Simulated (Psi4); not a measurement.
# Two attempts at C2H2BF (SMILES C#CBF)

Aim: the vertical excitations of C2H2BF at TDA-SOGGA11-X/aug-cc-pV(D+d)Z (tdscf states 4, tdscf tda yes).

The calculation is run with Psi4 1.11.

3 further runs of the same task are left out: 3 set aside as unsound or not needed.

## 1. The molecule

C2H2BF: 6 atoms, total charge 0, spin state singlet. SMILES: `C#CBF`. The coordinates come from a PBE0-D4/def2-TZVP relaxation.

Bond lengths: C1–C2 1.206 Å, C2–B3 1.520 Å, B3–F4 1.320 Å, C1–H5 1.066 Å, B3–H6 1.195 Å. Angles: C1–C2–B3 177.2°, C2–B3–F4 119.6°, C2–C1–H5 179.5°, C2–B3–H6 122.2°, F4–B3–H6 118.2°.

## 2. Try one

File run.py:

```python
import psi4

psi4.set_memory('10 MB')
psi4.set_num_threads(1)
psi4.set_output_file('output.dat', False)

molecule = psi4.geometry("""
0 1
C     -0.021100     0.988400    -1.258500
C      0.000900     0.222400    -0.327200
B      0.026000    -0.684600     0.891800
F      0.064900    -1.994400     0.729000
H     -0.040400     1.658500    -2.087600
H      0.011700    -0.254300     2.006400
symmetry c1
no_reorient
no_com
""")

psi4.set_options(dict(basis='aug-cc-pV(D+d)Z', scf_type='pk', tdscf_states=4, tdscf_tda=True))

result, w = psi4.energy("TD-SOGGA11-X", return_wfn=True)
print(f'total energy {result:.8f} hartree = {result * 27.211386:.5f} eV')
```

Command:

```bash
$ python run.py
```

stdout:

```text
psi4.driver.p4util.exceptions.ValidationError: set_memory(): Requested 9.54 MiB (10.0 MB); minimum 250 MiB (263 MB). Please, sir, I want some more.
```

It took 1.3 s on 1 thread of Intel Xeon Platinum 8259CL at 2.50GHz (Skylake/Cascade Lake), shared host; peak memory 0.13 GiB.

## 3. Diagnosis

The program refused the input.

The log says `psi4.driver.p4util.exceptions.ValidationError: set_memory(): Requested 9.54 MiB`. What is wrong: too little memory is allowed.

## 4. The mended input

File calc.py:

```python
import psi4

psi4.set_memory(1600000000)
psi4.set_num_threads(1)
psi4.set_output_file('psi4.out', False)

mol = psi4.geometry("""
0 1
C     -0.021100     0.988400    -1.258500
C      0.000900     0.222400    -0.327200
B      0.026000    -0.684600     0.891800
F      0.064900    -1.994400     0.729000
H     -0.040400     1.658500    -2.087600
H      0.011700    -0.254300     2.006400
symmetry c1
no_reorient
no_com
""")

psi4.set_options({
    'basis': 'aug-cc-pV(D+d)Z',
    'scf_type': 'pk',
    'tdscf_states': 4,
    'tdscf_tda': True,
})

result, w = psi4.energy('td-sogga11-x', return_wfn=True)
print(f'total energy {result:.8f} hartree = {result * 27.211386:.5f} eV')
```

Command:

```bash
$ python calc.py
```

psi4.out, shortened:

```text
[...]
  Running in c1 symmetry.
[...]
  Nuclear repulsion =   82.590252321099513
[...]
  Multiplicity = 1
[...]
  Nalpha       = 14
  Nbeta        = 14
[...]
    Number of basis functions: 110
[...]
   @RKS iter   1:  -201.89190685764513   -8.59397e-01   4.75360e-03 ADIIS/DIIS
[...]
   @RKS iter   8:  -202.04239161417740   -1.69110e-07   7.14862e-07 DIIS
[...]
  @RKS Final Energy:  -202.04239161417740
   => Energetics <=
    Nuclear Repulsion Energy =             82.5902523210995128
    One-Electron Energy =                -438.8041514626985418
    Two-Electron Energy =                 170.1310995587893728
    DFT Exchange-Correlation Energy =     -15.9595920313677428
    Empirical Dispersion Energy =           0.0000000000000000
    VV10 Nonlocal Energy =                  0.0000000000000000
    Total Energy =                       -202.0423916141774043
[...]
 Multipole Moments:
 ------------------------------------------------------------------------------------
     Multipole            Electronic (a.u.)      Nuclear  (a.u.)        Total (a.u.)
 ------------------------------------------------------------------------------------
 L = 1.  Multiply by 2.5417464519 to convert [e a0] to [Debye]
 Dipole X            :         -1.0835814            1.0661835           -0.0173979
 Dipole Y            :         24.5968906          -24.0063248            0.5905658
 Dipole Z            :         -2.9544556            2.6921038           -0.2623517
 Magnitude           :                                                    0.6464511
[...]
**********                               WARNING                                **********
**********       The names of excited state variables changed between 1.5       **********
[...]
**********                               WARNING                                **********
**********  Length-gauge rotatory strengths are **NOT** gauge-origin invariant  **********
[...]
                                    Excitation Energy         Total Energy        Oscillator Strength             Rotatory Strength
[...]
Excited State    1 (1 A):   0.18162 au   250.87 nm f = 0.0007
[...]
Excited State    2 (1 A):   0.22035 au   206.78 nm f = 0.0531
[...]
Excited State    3 (1 A):   0.24915 au   182.88 nm f = 0.0077
[...]
Excited State    4 (1 A):   0.25593 au   178.03 nm f = 0.0003
[...]
```

Standard output:

```text
total energy -202.04239161 hartree = -5497.85351 eV
```

It took 40 s on 1 thread of Intel Xeon Platinum 8259CL at 2.50GHz (Skylake/Cascade Lake), shared host; peak memory 0.54 GiB.

The roots found:

```csv
excited state,energy (eV),strength,label
1,4.942,0.0007,A 1
2,5.996,0.0531,A 1
3,6.780,0.0077,A 1
4,6.964,0.0003,A 1
```

## 5. Summary of results

At TDA-SOGGA11-X/aug-cc-pV(D+d)Z (tdscf states 4, tdscf tda yes):

| quantity | value |
| --- | --- |
| ground-state or mean-field energy | -202.04239 Eh |
| dipole moment (SOGGA11-X Kohn–Sham density) | 1.64 D |
| HOMO energy (SOGGA11-X Kohn–Sham orbitals) | -9.42 eV |
| LUMO energy (SOGGA11-X Kohn–Sham orbitals) | -1.39 eV |
| HOMO–LUMO gap (SOGGA11-X Kohn–Sham orbitals) | 8.03 eV |
| lowest excitation energy | 4.94 eV |

The brightest of the 4 transitions from the ground state lies at 6.00 eV (207 nm, f = 0.053); the lowest, at 4.94 eV, has f = 0.001.
